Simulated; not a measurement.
# PbW: a trial structure relaxed

Where does this trial cell of PbW go when cell and atoms are let free?

Computed with an electronic-structure code (DFT PBE, scalar-relativistic, plane waves, PAW, unless a step's input says otherwise).

### 1 The structure to begin with

It takes space group P6/mmm (No. 191, hexagonal). Conventional cell: a = 3.359 Å, b = 3.359 Å, c = 5.946 Å, α = 90.00°, β = 90.00°, γ = 120.00°. Pb (site symmetry 6/mmm) is surrounded by 2 W at 2.97 Å and 6 Pb at 3.36 Å. W (site symmetry 6/mmm) is surrounded by 2 Pb at 2.97 Å and 6 W at 3.36 Å.

As a file:

```xyz
2
Lattice="3.3592 0.0000 0.0000 -1.6796 2.9092 0.0000 0.0000 0.0000 5.9459" Properties=species:S:1:pos:R:3 pbc="T T T"
Pb    0.0000    0.0000    0.0000
W     0.0000    0.0000    2.9729
```

A structure generator made this guess: random cell by space group and Wyckoff sites (P6/mmm, No. 191). Its size is a rough estimate.

### 2 Probe: one point on a coarse mesh

input.yaml reads:

```yaml
crystal:
  lattice:
    - [3.3592158, 0.0, 0.0]
    - [-1.6796079, 2.90916622, 0.0]
    - [0.0, 0.0, 5.94587629]
  atoms:
    - { symbol: Pb, position: [0.0, 0.0, 0.0] }
    - { symbol: W, position: [0.0, 0.0, 0.5] }
basis:
  ecutwfc: 420
kpoints:
  mp_grid: { grid: [6, 6, 4] }
hamiltonian:
  xc: pbe
scf:
  occupations: { method: gaussian, width: 0.1 }
  lower_state_search: "off"
output:
  forces: true
  stress: true
  eigenvalues: true
```

The run is started by

```
$ dft run input.yaml --threads 1 --pin off --max-ram 2560MiB --backend cpu --events-out ev --progress --plain --runs-dir out
```

The program printed, cut to the lines that bear on the results:

```text
Warning: RAYON_NUM_THREADS=1 ignored (pool sized by the plan → 1); use --threads N
[...]
Pseudopotentials: kind: paw
Pseudopotential: Pb, paw, valence charge 14, recommended cutoff 420 eV (normal), Pb.paw
Pseudopotential: W, paw, valence charge 14, recommended cutoff 420 eV (normal), W.paw
Functional definition: PBE
[...]
Crystal: 2 atoms, lattice volume = 58.106 Å³
Basis set: ecut = 420 eV, 1147 PW (Γ), exchange–correlation on 48×48×80 points (8 copies of the dense FFT grid, shifted against one another)
Bands: 18, of which v1, the nominal top of the filled ones, is band 14 counted from 1 (13 counted from 0)
Symmetry: 24 space group operations
Space group: P6/mmm (ITA 191), of the structure as read, at distance tolerance 3.9e-5 Å
k-points: 21 of 144
[...]
SCF iter   1: F=—  HF=-22287.257035 eV  |F-HF|=—  |Δ(HF+E_count)|=         —  Δρ=7.35e-3  dr2=1.17e-1  ethr=1.77e-3  ⟨swp⟩=5.9  Hψ=1866  notcnv=0
[...]
SCF iter   6: F=-22287.241837 eV  HF=-22287.241837 eV  |F-HF|=1.30e-8  |Δ(HF+E_count)|=   2.71e-7  Δρ=7.79e-6  dr2=3.06e-8  ethr=3.57e-10  ⟨swp⟩=6.8  Hψ=1742  notcnv=0
[...]
SCF converged after 6 iterations
Free energy (F): -22287.241837 eV
[...]
E sigma→0 (E₀):  -22287.236480 eV
Entropy (-TS):   -0.010714 eV (-5.357 meV/atom)
Fermi energy:    11.109089 eV
[...]
--- Forces (eV/Å), atoms counted from 1 ---
  atom   1  Pb     0.00000000    -0.00000000     0.00000000
  atom   2  W      0.00000000    -0.00000000     0.00000000
[...]
--- Stress (GPa, compression-positive) ---
      -16.752048       0.000000       0.000000
        0.000000     -16.752048       0.000000
        0.000000       0.000000     -14.994618
  P = ⅓ Tr σ = -16.1662 GPa (-161.662 kbar)
--- Band table (eV; the first three rows and the last of 21) ---
  k-point 0: bands = ["-63.3437", "-27.6051", "-27.3392", "-27.3392", "-6.1721", "-6.1721", "-6.1712", "-5.8384", "-5.8384", "0.0546", "6.7998", "8.2403", "11.0081", "11.0081", "11.4902", "12.2088", "12.2088", "18.5773"]
[...]
```

Wall time 1 s (1 thread of Arm Neoverse V2, shared host); peak memory 0.31 GiB.

The probe gives pressure -16.2 GPa, largest force 0.00 eV/Å, gap on this mesh none (metal). A guess like this is first relaxed loosely on the coarse mesh.

### 3 A loose first relaxation

Edit input.yaml of step 2 so:

```diff
@@ -21 +21,6 @@
   eigenvalues: true
+relax:
+  adjacent_minimum: "off"
+  f_tol: 0.04
+  max_steps: 70
+  cell: { stress_tol: 0.4 }
```

The run is started by

```
$ dft run input.yaml --threads 1 --pin off --max-ram 2560MiB --backend cpu --events-out ev --progress --plain --runs-dir out
```

The program printed:

```text
Warning: RAYON_NUM_THREADS=1 ignored (pool sized by the plan → 1); use --threads N
Engine: dft, aarch64-unknown-linux-gnu
[... 4 set-up lines as earlier in the session ...]
  parameter kappa = 0.804
  parameter beta = 0.06672455060314922
  exchange = pbe_x(kappa = kappa, mu = beta*pi^2/3)
  correlation = pbe_c(beta = beta)
Crystal: 2 atoms, lattice volume = 58.106 Å³
Basis set: ecut = 420 eV, 1147 PW (Γ), exchange–correlation on 48×48×80 points (8 copies of the dense FFT grid, shifted against one another)
Bands: 18, of which v1, the nominal top of the filled ones, is band 14 counted from 1 (13 counted from 0)
[... 2 set-up lines as earlier in the session ...]
k-points: 21 of 144
Non-local potential: Pb, projectors of the file, l = 0: 2, l = 1: 2, l = 2: 2, l = 3: 2
Non-local potential: W, projectors of the file, l = 0: 3, l = 1: 2, l = 2: 2, l = 3: 1
PAW form: soft (Blöchl's): semilocal exchange-correlation on the pseudo side does not see the compensation charge
PAW one-centre angular grid: Pb, 590 points (default); XC on 64 Gauss nodes
PAW one-centre angular grid: W, 590 points (default); XC on 64 Gauss nodes
Initial density: superposition of atomic densities (neutral atoms: chi_scale 0, normalization atom), corrected by the library's trained network
Initial wavefunctions: pseudopotential atomic-orbital guess
Functional: x = pbe(κ = 0.804, μ = 0.2195149727645171), c = pbe(β = 0.06672455060314922)
SCF iter   1: F=—  HF=-22287.257035 eV  |F-HF|=—  |Δ(HF+E_count)|=         —  Δρ=7.35e-3  dr2=1.17e-1  ethr=1.77e-3  ⟨swp⟩=5.9  Hψ=1866  notcnv=0
preconditioner: auto → Kerker (q_TF=auto, 2.416 Å⁻¹)  [metal: Δε(μ)=0.039 eV  Ē_g=11.597 eV  σ=0.100 eV  W_gap=0.21  n_scr=22 (ndim 8)  ℏωp=21.8 eV  f_vac=0.000  D(μ)=2.03/eV (n_scr^D=22)]
SCF iter   2: F=—  HF=-22287.243777 eV  |F-HF|=—  |Δ(HF+E_count)|=   1.33e-2  Δρ=2.49e-3  dr2=1.46e-2  ethr=4.19e-4  ⟨swp⟩=1.0  Hψ=547  notcnv=0
SCF iter   3: F=—  HF=-22287.242094 eV  |F-HF|=—  |Δ(HF+E_count)|=   1.68e-3  Δρ=8.75e-4  dr2=1.35e-3  ethr=5.21e-5  ⟨swp⟩=1.0  Hψ=377  notcnv=0
SCF iter   4: F=—  HF=-22287.241849 eV  |F-HF|=—  |Δ(HF+E_count)|=   2.45e-4  Δρ=1.55e-4  dr2=2.74e-5  ethr=4.82e-6  ⟨swp⟩=2.0  Hψ=425  notcnv=0
SCF iter   5: F=—  HF=-22287.241837 eV  |F-HF|=—  |Δ(HF+E_count)|=   1.21e-5  Δρ=3.42e-5  dr2=5.92e-7  ethr=9.79e-8  ⟨swp⟩=2.0  Hψ=459  notcnv=0
SCF iter   6: F=-22287.241837 eV  HF=-22287.241837 eV  |F-HF|=1.30e-8  |Δ(HF+E_count)|=   2.71e-7  Δρ=7.79e-6  dr2=3.06e-8  ethr=3.57e-10  ⟨swp⟩=6.8  Hψ=1742  notcnv=0
SCF 1 converged in 6 iterations: F = -22287.241837 eV  dr2 = 3.06e-8
relax step   1: F+E_penalty+E_count = -22287.24183720 eV  Δ(F+E_penalty+E_count) = +0.000e0 eV  max|allowed force component| = 4.930e-32 eV/Å  Δτ_max = 0.0000 Å  P = -16.166 GPa  Ω = 58.106 Å³  (6 SCF iters, dr2 threshold 1.00e-7 eV, accepted)
Crystal: 2 atoms, lattice volume = 50.379 Å³
Basis set: ecut = 420 eV, 991 PW (Γ), exchange–correlation on 48×48×80 points (8 copies of the dense FFT grid, shifted against one another)
Initial density: handed on by an earlier stage of this run
Initial wavefunctions: those handed on with the density
iter 1 solved again at ethr=2.28e-4 eV; its pass at ethr=3.10e-3 eV (dr2=6.38e-2 eV) is discarded
SCF iter   1: F=—  HF=-22287.912340 eV  |F-HF|=—  |Δ(HF+E_count)|=         —  Δρ=5.01e-3  dr2=6.35e-2  ethr=2.28e-4  ⟨swp⟩=1.0  Hψ=2348  notcnv=0
preconditioner: auto → Kerker (q_TF=auto, 2.474 Å⁻¹)  [metal: Δε(μ)=0.044 eV  Ē_g=12.155 eV  σ=0.100 eV  W_gap=0.24  n_scr=10 (ndim 8)  ℏωp=23.4 eV  f_vac=0.000  D(μ)=1.70/eV (n_scr^D=10)]
SCF iter   2: F=—  HF=-22287.905095 eV  |F-HF|=—  |Δ(HF+E_count)|=   7.25e-3  Δρ=3.06e-3  dr2=1.96e-2  ethr=2.27e-4  ⟨swp⟩=1.0  Hψ=378  notcnv=0
SCF iter   3: F=—  HF=-22287.901574 eV  |F-HF|=—  |Δ(HF+E_count)|=   3.52e-3  Δρ=7.02e-4  dr2=7.65e-4  ethr=6.99e-5  ⟨swp⟩=1.4  Hψ=398  notcnv=0
SCF iter   4: F=—  HF=-22287.901460 eV  |F-HF|=—  |Δ(HF+E_count)|=   1.14e-4  Δρ=1.21e-4  dr2=5.57e-6  ethr=2.73e-6  ⟨swp⟩=2.0  Hψ=465  notcnv=0
SCF iter   5: F=—  HF=-22287.901459 eV  |F-HF|=—  |Δ(HF+E_count)|=   8.92e-7  Δρ=3.29e-5  dr2=6.39e-7  ethr=1.99e-8  ⟨swp⟩=2.5  Hψ=656  notcnv=0
SCF iter   6: F=-22287.901459 eV  HF=-22287.901459 eV  |F-HF|=9.07e-9  |Δ(HF+E_count)|=   3.50e-8  Δρ=5.57e-6  dr2=1.95e-8  ethr=7.14e-10  ⟨swp⟩=6.6  Hψ=1670  notcnv=0
SCF 2 converged in 6 iterations: F = -22287.901459 eV  dr2 = 1.95e-8
relax step   2: F+E_penalty+E_count = -22287.90145925 eV  Δ(F+E_penalty+E_count) = -6.596e-1 eV  max|allowed force component| = 4.930e-32 eV/Å  Δτ_max = 0.0000 Å  P = -9.737 GPa  Ω = 50.379 Å³  energy of the carried Pulay correction = +1.265e-3 eV  (6 SCF iters, dr2 threshold 2.00e-7 eV, accepted)
Crystal: 2 atoms, lattice volume = 44.413 Å³
Basis set: ecut = 420 eV, 871 PW (Γ), exchange–correlation on 48×48×80 points (8 copies of the dense FFT grid, shifted against one another)
iter 1 solved again at ethr=2.06e-4 eV; its pass at ethr=3.10e-3 eV (dr2=5.78e-2 eV) is discarded
SCF iter   1: F=—  HF=-22288.113560 eV  |F-HF|=—  |Δ(HF+E_count)|=         —  Δρ=5.10e-3  dr2=5.80e-2  ethr=2.06e-4  ⟨swp⟩=1.2  Hψ=2404  notcnv=0
preconditioner: auto → none  [insulator: Δε(μ)=0.150 eV  Ē_g=12.778 eV  σ=0.100 eV  W_gap=0.66  n_scr=10 (ndim 8)  ℏωp=24.9 eV  f_vac=0.000  D(μ)=2.38/eV (n_scr^D=22)  ε∞_Penn≈4.8]
SCF iter   2: F=—  HF=-22288.103453 eV  |F-HF|=—  |Δ(HF+E_count)|=   1.01e-2  Δρ=1.69e-3  dr2=1.34e-3  ethr=2.06e-4  ⟨swp⟩=1.8  Hψ=431  notcnv=0
SCF iter   3: F=—  HF=-22288.103239 eV  |F-HF|=—  |Δ(HF+E_count)|=   2.13e-4  Δρ=7.25e-4  dr2=1.59e-4  ethr=4.79e-6  ⟨swp⟩=2.1  Hψ=505  notcnv=0
SCF iter   4: F=—  HF=-22288.103256 eV  |F-HF|=—  |Δ(HF+E_count)|=   1.67e-5  Δρ=2.91e-4  dr2=2.83e-5  ethr=5.67e-7  ⟨swp⟩=1.1  Hψ=380  notcnv=0
SCF iter   5: F=—  HF=-22288.103258 eV  |F-HF|=—  |Δ(HF+E_count)|=   1.49e-6  Δρ=5.57e-5  dr2=9.03e-7  ethr=1.01e-7  ⟨swp⟩=2.1  Hψ=476  notcnv=0
SCF iter   6: F=-22288.103258 eV  HF=-22288.103258 eV  |F-HF|=1.51e-9  |Δ(HF+E_count)|=   2.36e-7  Δρ=6.52e-6  dr2=1.28e-8  ethr=7.14e-10  ⟨swp⟩=7.1  Hψ=1818  notcnv=0
SCF 3 converged in 6 iterations: F = -22288.103258 eV  dr2 = 1.28e-8
relax step   3: F+E_penalty+E_count = -22288.10325783 eV  Δ(F+E_penalty+E_count) = -2.018e-1 eV  max|allowed force component| = 2.876e-32 eV/Å  Δτ_max = 0.0000 Å  P = +1.973 GPa  Ω = 44.413 Å³  energy of the carried Pulay correction = +2.492e-3 eV  (6 SCF iters, dr2 threshold 2.00e-7 eV, accepted)
Crystal: 2 atoms, lattice volume = 45.003 Å³
iter 1 solved again at ethr=4.76e-5 eV; its pass at ethr=3.10e-3 eV (dr2=1.33e-2 eV) is discarded
SCF iter   1: F=—  HF=-22288.118546 eV  |F-HF|=—  |Δ(HF+E_count)|=         —  Δρ=2.77e-3  dr2=1.29e-2  ethr=4.76e-5  ⟨swp⟩=1.2  Hψ=2248  notcnv=0
preconditioner: auto → none  [insulator: Δε(μ)=0.136 eV  Ē_g=12.808 eV  σ=0.100 eV  W_gap=0.65  n_scr=10 (ndim 8)  ℏωp=24.8 eV  f_vac=0.000  D(μ)=2.95/eV (n_scr^D=36)  ε∞_Penn≈4.7]
SCF iter   2: F=—  HF=-22288.115997 eV  |F-HF|=—  |Δ(HF+E_count)|=   2.55e-3  Δρ=5.80e-4  dr2=1.94e-4  ethr=4.59e-5  ⟨swp⟩=1.7  Hψ=427  notcnv=0
SCF iter   3: F=—  HF=-22288.115937 eV  |F-HF|=—  |Δ(HF+E_count)|=   6.03e-5  Δρ=2.40e-4  dr2=2.24e-5  ethr=6.94e-7  ⟨swp⟩=3.0  Hψ=664  notcnv=0
SCF iter   4: F=—  HF=-22288.115938 eV  |F-HF|=—  |Δ(HF+E_count)|=   7.95e-7  Δρ=8.04e-5  dr2=1.28e-6  ethr=7.99e-8  ⟨swp⟩=1.7  Hψ=436  notcnv=0
iter 5 did not close the SCF: its close was put off for the readings that it lacked (scf_convergence_deferred on its scf_iter line)
SCF iter   5: F=-22288.115938 eV  HF=-22288.115938 eV  |F-HF|=3.75e-9  |Δ(HF+E_count)|=   7.28e-7  Δρ=5.88e-6  dr2=1.32e-8  ethr=4.59e-9  ⟨swp⟩=2.5  Hψ=560  notcnv=0
SCF iter   6: F=-22288.115938 eV  HF=-22288.115938 eV  |F-HF|=6.91e-11  |Δ(HF+E_count)|=   2.83e-9  Δρ=1.16e-6  dr2=2.86e-10  ethr=4.71e-11  ⟨swp⟩=3.3  Hψ=1714  notcnv=0
SCF 4 converged in 6 iterations: F = -22288.115938 eV  dr2 = 2.86e-10
relax step   4: F+E_penalty+E_count = -22288.11593837 eV  Δ(F+E_penalty+E_count) = -1.268e-2 eV  max|allowed force component| = 3.287e-32 eV/Å  Δτ_max = 0.0000 Å  P = +0.208 GPa  Ω = 45.003 Å³  energy of the carried Pulay correction = +2.362e-3 eV  (6 SCF iters, dr2 threshold 2.00e-7 eV, accepted)
Crystal: 2 atoms, lattice volume = 45.087 Å³
Basis set: ecut = 420 eV, 835 PW (Γ), exchange–correlation on 48×48×80 points (8 copies of the dense FFT grid, shifted against one another)
iter 1 solved again at ethr=6.62e-5 eV; its pass at ethr=3.10e-3 eV (dr2=1.85e-2 eV) is discarded
SCF iter   1: F=—  HF=-22288.126464 eV  |F-HF|=—  |Δ(HF+E_count)|=         —  Δρ=4.77e-3  dr2=1.90e-2  ethr=6.62e-5  ⟨swp⟩=1.0  Hψ=2295  notcnv=0
preconditioner: auto → Kerker (q_TF=auto, 2.520 Å⁻¹)  [metal: Δε(μ)=0.085 eV  Ē_g=12.794 eV  σ=0.100 eV  W_gap=0.42  n_scr=10 (ndim 8)  ℏωp=24.7 eV  f_vac=0.000  D(μ)=3.44/eV (n_scr^D=36)]
SCF iter   2: F=—  HF=-22288.122673 eV  |F-HF|=—  |Δ(HF+E_count)|=   3.79e-3  Δρ=2.51e-3  dr2=5.60e-3  ethr=6.62e-5  ⟨swp⟩=1.0  Hψ=378  notcnv=0
SCF iter   3: F=—  HF=-22288.120989 eV  |F-HF|=—  |Δ(HF+E_count)|=   1.68e-3  Δρ=5.84e-4  dr2=2.41e-4  ethr=2.00e-5  ⟨swp⟩=1.9  Hψ=422  notcnv=0
SCF iter   4: F=—  HF=-22288.120930 eV  |F-HF|=—  |Δ(HF+E_count)|=   5.85e-5  Δρ=9.61e-5  dr2=4.50e-6  ethr=8.60e-7  ⟨swp⟩=2.5  Hψ=607  notcnv=0
SCF iter   5: F=—  HF=-22288.120924 eV  |F-HF|=—  |Δ(HF+E_count)|=   6.45e-6  Δρ=2.16e-5  dr2=2.27e-7  ethr=1.61e-8  ⟨swp⟩=2.3  Hψ=582  notcnv=0
SCF iter   6: F=-22288.120924 eV  HF=-22288.120924 eV  |F-HF|=4.40e-10  |Δ(HF+E_count)|=   1.67e-8  Δρ=5.12e-6  dr2=1.17e-8  ethr=7.14e-10  ⟨swp⟩=6.3  Hψ=1592  notcnv=0
SCF 5 converged in 6 iterations: F = -22288.120924 eV  dr2 = 1.17e-8
relax step   5: F+E_penalty+E_count = -22288.12092400 eV  Δ(F+E_penalty+E_count) = -4.986e-3 eV  max|allowed force component| = 6.985e-32 eV/Å  Δτ_max = 0.0000 Å  P = +0.191 GPa  Ω = 45.087 Å³  energy of the carried Pulay correction = +2.349e-3 eV  (6 SCF iters, dr2 threshold 2.00e-7 eV, accepted)
Crystal: 2 atoms, lattice volume = 45.128 Å³
Basis set: ecut = 420 eV, 847 PW (Γ), exchange–correlation on 48×48×80 points (8 copies of the dense FFT grid, shifted against one another)
iter 1 solved again at ethr=6.33e-6 eV; its pass at ethr=3.10e-3 eV (dr2=1.77e-3 eV) is discarded
SCF iter   1: F=—  HF=-22288.123142 eV  |F-HF|=—  |Δ(HF+E_count)|=         —  Δρ=1.64e-3  dr2=1.83e-3  ethr=6.33e-6  ⟨swp⟩=2.0  Hψ=2258  notcnv=0
preconditioner: auto → Kerker (q_TF=auto, 2.520 Å⁻¹)  [metal: Δε(μ)=0.083 eV  Ē_g=12.736 eV  σ=0.100 eV  W_gap=0.43  n_scr=10 (ndim 8)  ℏωp=24.7 eV  f_vac=0.000  D(μ)=3.17/eV (n_scr^D=36)]
SCF iter   2: F=—  HF=-22288.122725 eV  |F-HF|=—  |Δ(HF+E_count)|=   4.17e-4  Δρ=8.73e-4  dr2=5.63e-4  ethr=6.33e-6  ⟨swp⟩=1.0  Hψ=379  notcnv=0
SCF iter   3: F=—  HF=-22288.122526 eV  |F-HF|=—  |Δ(HF+E_count)|=   1.99e-4  Δρ=1.88e-4  dr2=2.45e-5  ethr=2.01e-6  ⟨swp⟩=2.0  Hψ=445  notcnv=0
SCF iter   4: F=—  HF=-22288.122507 eV  |F-HF|=—  |Δ(HF+E_count)|=   1.90e-5  Δρ=4.07e-5  dr2=7.72e-7  ethr=8.74e-8  ⟨swp⟩=2.4  Hψ=525  notcnv=0
SCF iter   5: F=-22288.122507 eV  HF=-22288.122507 eV  |F-HF|=7.76e-9  |Δ(HF+E_count)|=   6.75e-8  Δρ=7.81e-6  dr2=3.38e-8  ethr=7.14e-10  ⟨swp⟩=7.1  Hψ=1757  notcnv=0
SCF 6 converged in 5 iterations: F = -22288.122507 eV  dr2 = 3.38e-8
relax step   6: F+E_penalty+E_count = -22288.12250735 eV  Δ(F+E_penalty+E_count) = -1.583e-3 eV  max|allowed force component| = 9.861e-32 eV/Å  Δτ_max = 0.0000 Å  P = -0.079 GPa  Ω = 45.128 Å³  energy of the carried Pulay correction = +2.338e-3 eV  (5 SCF iters, dr2 threshold 2.00e-7 eV, accepted)
Initial wavefunctions: pseudopotential atomic-orbital guess (no wavefunctions were taken with the density)
iter 1 solved again at ethr=2.70e-8 eV; its pass at ethr=3.10e-3 eV (dr2=7.56e-6 eV) is discarded
SCF iter   1: F=—  HF=-22288.121218 eV  |F-HF|=—  |Δ(HF+E_count)|=         —  Δρ=3.21e-4  dr2=6.74e-6  ethr=2.70e-8  ⟨swp⟩=3.5  Hψ=3015  notcnv=0
preconditioner: auto → Kerker (q_TF=auto, 2.520 Å⁻¹)  [metal: Δε(μ)=0.087 eV  Ē_g=12.746 eV  σ=0.100 eV  W_gap=0.45  n_scr=10 (ndim 8)  ℏωp=24.7 eV  f_vac=0.000  D(μ)=3.09/eV (n_scr^D=36)]
SCF iter   2: F=—  HF=-22288.121213 eV  |F-HF|=—  |Δ(HF+E_count)|=   4.24e-6  Δρ=1.69e-4  dr2=1.81e-6  ethr=2.41e-8  ⟨swp⟩=1.2  Hψ=418  notcnv=0
SCF iter   3: F=—  HF=-22288.121211 eV  |F-HF|=—  |Δ(HF+E_count)|=   1.89e-6  Δρ=1.37e-5  dr2=2.36e-8  ethr=6.48e-9  ⟨swp⟩=2.5  Hψ=634  notcnv=0
SCF iter   4: F=-22288.121211 eV  HF=-22288.121211 eV  |F-HF|=1.86e-10  |Δ(HF+E_count)|=   8.45e-9  Δρ=1.28e-6  dr2=6.62e-10  ethr=4.57e-12  ⟨swp⟩=5.1  Hψ=1887  notcnv=0
SCF 7 converged in 4 iterations: F = -22288.121211 eV  dr2 = 6.62e-10
relax step   7: F+E_penalty+E_count = -22288.12121146 eV  Δ(F+E_penalty+E_count) = +1.296e-3 eV  max|allowed force component| = 2.630e-31 eV/Å  Δτ_max = 0.0000 Å  P = -0.105 GPa  Ω = 45.128 Å³  stress off target by 1.98e-1 GPa  SCF on the basis re-selected at this cell (its energy is not comparable with the rows above)  (4 SCF iters)
basis re-selected at this cell: Δ(F+E_penalty+E_count) = +1.296e-3 eV, ΔP = -0.027 GPa vs the last step (what re-selecting the basis moved, of the pressure what is left beyond the Pulay correction that the steps carried, after the strain that the cell walked since its last selection, with what the two solves' SCF thresholds leave and, on support functions, any second-order correction that the steps lacked; it is no measure of the basis error at this ecutwfc). This SCF's stress stands 1.98e-1 GPa from its target on what of the cell is left free (relax.cell.stress_tol is 4.00e-1 GPa) and its largest allowed force component is 2.63e-31 eV/Å (relax.f_tol is 4.00e-2 eV/Å): within both
SCF converged after 4 iterations
Free energy (F): -22288.121211 eV
Harris-Foulkes:  -22288.121211 eV  (|F-HF|=1.86e-10)
Internal energy: -22288.105770 eV  (E = F + TS)
E sigma→0 (E₀):  -22288.113491 eV
Entropy (-TS):   -0.015441 eV (-7.721 meV/atom)
Fermi energy:    15.416517 eV
--- Per-component energies (eV) ---
  E_band       = -157.620377
  E_kinetic    = 737.328906
  E_local      = -1715.521883  (includes V_loc(G=0)·N_el)
  E_nonlocal   = 352.343276
  E_hartree    = 649.861565
  E_xc         = -485.312183
  E_vxc        = -368.366046  (∫ρ·V_xc dr)
  E_paw        = -18970.115664  (= ΣΔE_a)
  E_vpaw       = -463.128374  (= ΣTr[D̂ρ^β])
  E_aug_tail   = -0.000004  (compensation charges beyond the density's cutoff)
  E_ewald      = -2856.689783
  E_smearing   = -0.015441  (= −TS)
  E_closure    = -0.000000  (closes the sum)
  Σ components = -22288.121211   (vs F -22288.121211, Δ=0.00e0)
--- Forces (eV/Å), atoms counted from 1 ---
  atom   1  Pb    -0.00000000    -0.00000000     0.00000000
  atom   2  W      0.00000000    -0.00000000     0.00000000
  max |Σ_I F_I| component: 1.18e-30 eV/Å
--- Stress (GPa, compression-positive) ---
       -0.198053       0.000000       0.000000
        0.000000      -0.198053       0.000000
        0.000000       0.000000       0.079834
  P = ⅓ Tr σ = -0.1054 GPa (-1.054 kbar)
--- Band table (eV; the first three rows and the last of 21) ---
  k-point 0: bands = ["-58.7066", "-23.0968", "-22.5547", "-22.5547", "-2.4920", "-2.3032", "-2.3032", "-1.6609", "-1.6609", "2.5458", "9.9369", "11.3520", "15.2880", "15.2880", "15.7454", "17.3825", "17.3825", "24.6552"]
  k-point 1: bands = ["-58.7066", "-23.0986", "-22.5547", "-22.5547", "-2.4760", "-2.3032", "-2.3032", "-1.6594", "-1.6594", "2.7147", "8.9502", "11.7180", "15.2858", "15.2858", "16.8800", "17.3052", "17.3052", "22.9613"]
  k-point 2: bands = ["-58.7066", "-23.1003", "-22.5547", "-22.5547", "-2.4602", "-2.3031", "-2.3031", "-1.6578", "-1.6578", "2.9083", "8.2268", "11.8447", "15.2835", "15.2835", "17.2307", "17.2307", "18.6894", "20.7984"]
  k-point 20: bands = ["-58.6702", "-23.0252", "-22.8968", "-22.8968", "-2.0244", "-2.0244", "-2.0018", "-2.0018", "-1.7701", "9.2194", "12.4196", "12.4196", "13.2245", "14.2055", "14.2055", "16.0163", "16.0163", "20.0187"]
--- Relaxed structure (6 steps of the walk, 6 accepted, 1 SCFs on fresh bases) ---
  F+E_penalty+E_count = -22288.12121146 eV   max|allowed force component| = 2.630e-31 eV/Å   (the final SCF, on the basis selected at the relaxed cell)
  cell:  # Å, volume = 45.1282 Å³
    - [3.015245880940228, 0.0, 0.0]
    - [-1.507622940470114, 2.6112795315506263, 0.0]
    - [0.0, 0.0, 5.731552102973398]
  atoms:
    - { symbol: Pb, position: [-8.158120657203698e-37, -1.0344082499057089e-36, 0.0] }
    - { symbol: W, position: [8.158120657203698e-37, 1.034408249905709e-36, 0.5] }
```

Wall time 7.5 s (1 thread of Arm Neoverse V2, shared host); peak memory 0.32 GiB.

Relaxation path:

| step | E - E(step 1) (eV/cell) | largest force component (eV/Å) | pressure (GPa) | volume (Å³) |
| --- | --- | --- | --- | --- |
| 1 | 0.0000 | 0.0000 | -16.17 | 58.11 |
| 2 | -0.6596 | 0.0000 | -9.74 | 50.38 |
| 3 | -0.8614 | 0.0000 | 1.97 | 44.41 |
| 4 | -0.8741 | 0.0000 | 0.21 | 45.00 |
| 5 | -0.8791 | 0.0000 | 0.19 | 45.09 |
| 6 | -0.8807 | 0.0000 | -0.08 | 45.13 |
| 7 | -0.8794 | 0.0000 | -0.11 | 45.13 |

Step 1 is the start. Step 7 repeats the geometry before it on a plane-wave basis chosen anew for that cell, so its energy need not be comparable with the rows above.

|  | before | after | change |
| --- | --- | --- | --- |
| a (Å) | 3.359 | 3.015 | -10.2 % |
| b (Å) | 3.359 | 3.015 | -10.2 % |
| c (Å) | 5.946 | 5.732 | -3.6 % |
| volume (Å³/atom) | 29.05 | 22.56 | -22.3 % |
| shortest distance (Å) | 2.973 | 2.866 | -3.6 % |
| space group (0.01 Å) | P6/mmm | P6/mmm | same |

Forces and stress were held to the start's 24 operations: a distortion of lower symmetry was not tested.

(Part 1 of 2 ends here.)
